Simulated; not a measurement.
# TaGe3: from a guess to a relaxed structure, part 2 of 2

Where does this trial cell of TaGe3 go when cell and atoms are let free?

DFT PBE, scalar-relativistic, plane waves, PAW. The steps go on from the part before.

### Step 4. Final relaxation

The end of the coarse run is made exact in the group found at a tolerance of 0.06 Å and reduced to its primitive cell.

input.yaml reads:

```yaml
crystal:
  lattice:
    - [5.172555402, 0.0, 0.0]
    - [0.0, 5.172555402, 0.0]
    - [0.0, 0.0, 5.172555402]
  atoms:
    - { symbol: Ta, position: [0.0, 0.0, 0.0] }
    - { symbol: Ta, position: [0.5, 0.5, 0.5] }
    - { symbol: Ge, position: [0.25, 0.0, 0.5] }
    - { symbol: Ge, position: [0.5, 0.75, 0.0] }
    - { symbol: Ge, position: [0.75, 0.0, 0.5] }
    - { symbol: Ge, position: [0.5, 0.25, 0.0] }
    - { symbol: Ge, position: [0.0, 0.5, 0.75] }
    - { symbol: Ge, position: [0.0, 0.5, 0.25] }
basis:
  ecutwfc: 420
kpoints:
  mp_grid: { grid: [8, 8, 8] }
hamiltonian:
  xc: pbe
scf:
  occupations: { method: gaussian, width: 0.1 }
output:
  forces: true
  stress: true
  eigenvalues: true
relax:
  adjacent_minimum: "off"
  f_tol: 0.01
  max_steps: 80
  cell: { stress_tol: 0.05 }
```

On the command line:

```sh
dft run input.yaml --threads 1 --pin off --max-ram 2560MiB --backend cpu --events-out ev --progress --plain --runs-dir out
```

The program printed, cut to the lines that bear on the results:

```text
Warning: RAYON_NUM_THREADS=1 ignored (pool sized by the plan → 1); use --threads N
[...]
Pseudopotentials: kind: paw
Pseudopotential: Ta, paw, valence charge 13, recommended cutoff 420 eV (normal), Ta.paw
Pseudopotential: Ge, paw, valence charge 14, recommended cutoff 420 eV (normal), Ge.paw
Functional definition: PBE
[...]
Crystal: 8 atoms, lattice volume = 138.393 Å³
Basis set: ecut = 420 eV, 2721 PW (Γ), exchange–correlation on 72×72×72 points (8 copies of the dense FFT grid, shifted against one another)
Bands: 66, of which v1, the nominal top of the filled ones, is band 55 counted from 1 (54 counted from 0)
Symmetry: 48 space group operations
Space group: Pm-3n (ITA 223), of the structure as read, at distance tolerance 5.2e-5 Å
k-points: 35 of 512
[...]
SCF iter   1: F=—  HF=-45632.518176 eV  |F-HF|=—  |Δ(HF+E_count)|=         —  Δρ=2.52e-3  dr2=5.27e-3  ethr=1.77e-3  ⟨swp⟩=5.8  Hψ=9309  notcnv=0  defer=4
[...]
  P = ⅓ Tr σ = -0.0026 GPa (-0.026 kbar)
--- Band table (eV; the first three rows and the last of 35) ---
[...]
--- Relaxed structure (3 steps of the walk, 2 accepted, 1 SCFs on fresh bases) ---
  F+E_penalty+E_count = -45632.52301895 eV   max|allowed force component| = 5.811e-17 eV/Å   (the final SCF, on the basis selected at the relaxed cell)
  cell:  # Å, volume = 138.9004 Å³
    - [5.17886352805734, 3.209883240645393e-35, 6.419766481290786e-35]
    - [3.209883240645393e-35, 5.17886352805734, 0.0]
    - [0.0, 0.0, 5.17886352805734]
  atoms:
    - { symbol: Ta, position: [-3.296727321535348e-36, 1.0084107101166943e-35, -1.1635508193654166e-36] }
    - { symbol: Ta, position: [0.5, 0.5, 0.5] }
    - { symbol: Ge, position: [0.25, -5.4299038237052763e-36, 0.5] }
    - { symbol: Ge, position: [0.5, 0.75, -1.6677561744237634e-35] }
    - { symbol: Ge, position: [0.75, -2.0943914748577498e-35, 0.5] }
    - { symbol: Ge, position: [0.5, 0.25, -1.0471957374288748e-35] }
    - { symbol: Ge, position: [-8.241818303838367e-35, 0.5, 0.75] }
    - { symbol: Ge, position: [-8.396958413087089e-35, 0.5, 0.25] }
```

It took 45 s on 1 thread of Intel Xeon 6975P-C (Granite Rapids), shared host; peak memory 0.61 GiB.

The steps of the relaxation:

```
step  energy from step 1 (eV/cell)  largest force component (eV/Å)  pressure (GPa)  volume (Å³)
   1                        0.0000                          0.0000            0.42       138.39
   2                        0.0005                          0.0000           -0.48       139.48
   3                       -0.0005                          0.0000            0.00       138.90
   4                       -0.0006                          0.0000            0.00       138.90
```

Step 1 is the start. Step 4 repeats the geometry before it on a plane-wave basis chosen anew for that cell, so its energy need not be comparable with the rows above. Step 2 was tried and not accepted.

|  | before | after | change |
| --- | --- | --- | --- |
| a (Å) | 5.173 | 5.179 | +0.1 % |
| b (Å) | 5.173 | 5.179 | +0.1 % |
| c (Å) | 5.173 | 5.179 | +0.1 % |
| volume (Å³/atom) | 17.30 | 17.36 | +0.4 % |
| shortest distance (Å) | 2.586 | 2.589 | +0.1 % |
| space group (0.01 Å) | Pm-3n | Pm-3n | same |

The run keeps the 48 symmetry operations of the start, so it could not have lowered the symmetry.

### Step 5. Summary of results

This closing draws on all 2 parts. Changes of volume or cell count from the first structure of part 1.

| quantity | value |
| --- | --- |
| symmetry at the end (tolerance 0.05 Å) | space group Pm-3n (No. 223) |
| conventional cell | a = 5.179 Å, b = 5.179 Å, c = 5.179 Å, α = 90.00°, β = 90.00°, γ = 90.00° |
| volume | 17.36 Å³/atom |
| energy over the elements | +0.24 eV/atom |
| gap on the mesh | none (metal) |

**Reading.** The space group Pm-3n (No. 223) is kept, and the volume per atom shrinks by 13.6 % from the first guess. With a positive formation energy it can't be a ground state. No finished test with a distortion of lower symmetry is shown, so the end may be a saddle point. Spin-orbit coupling is left out for Ta.
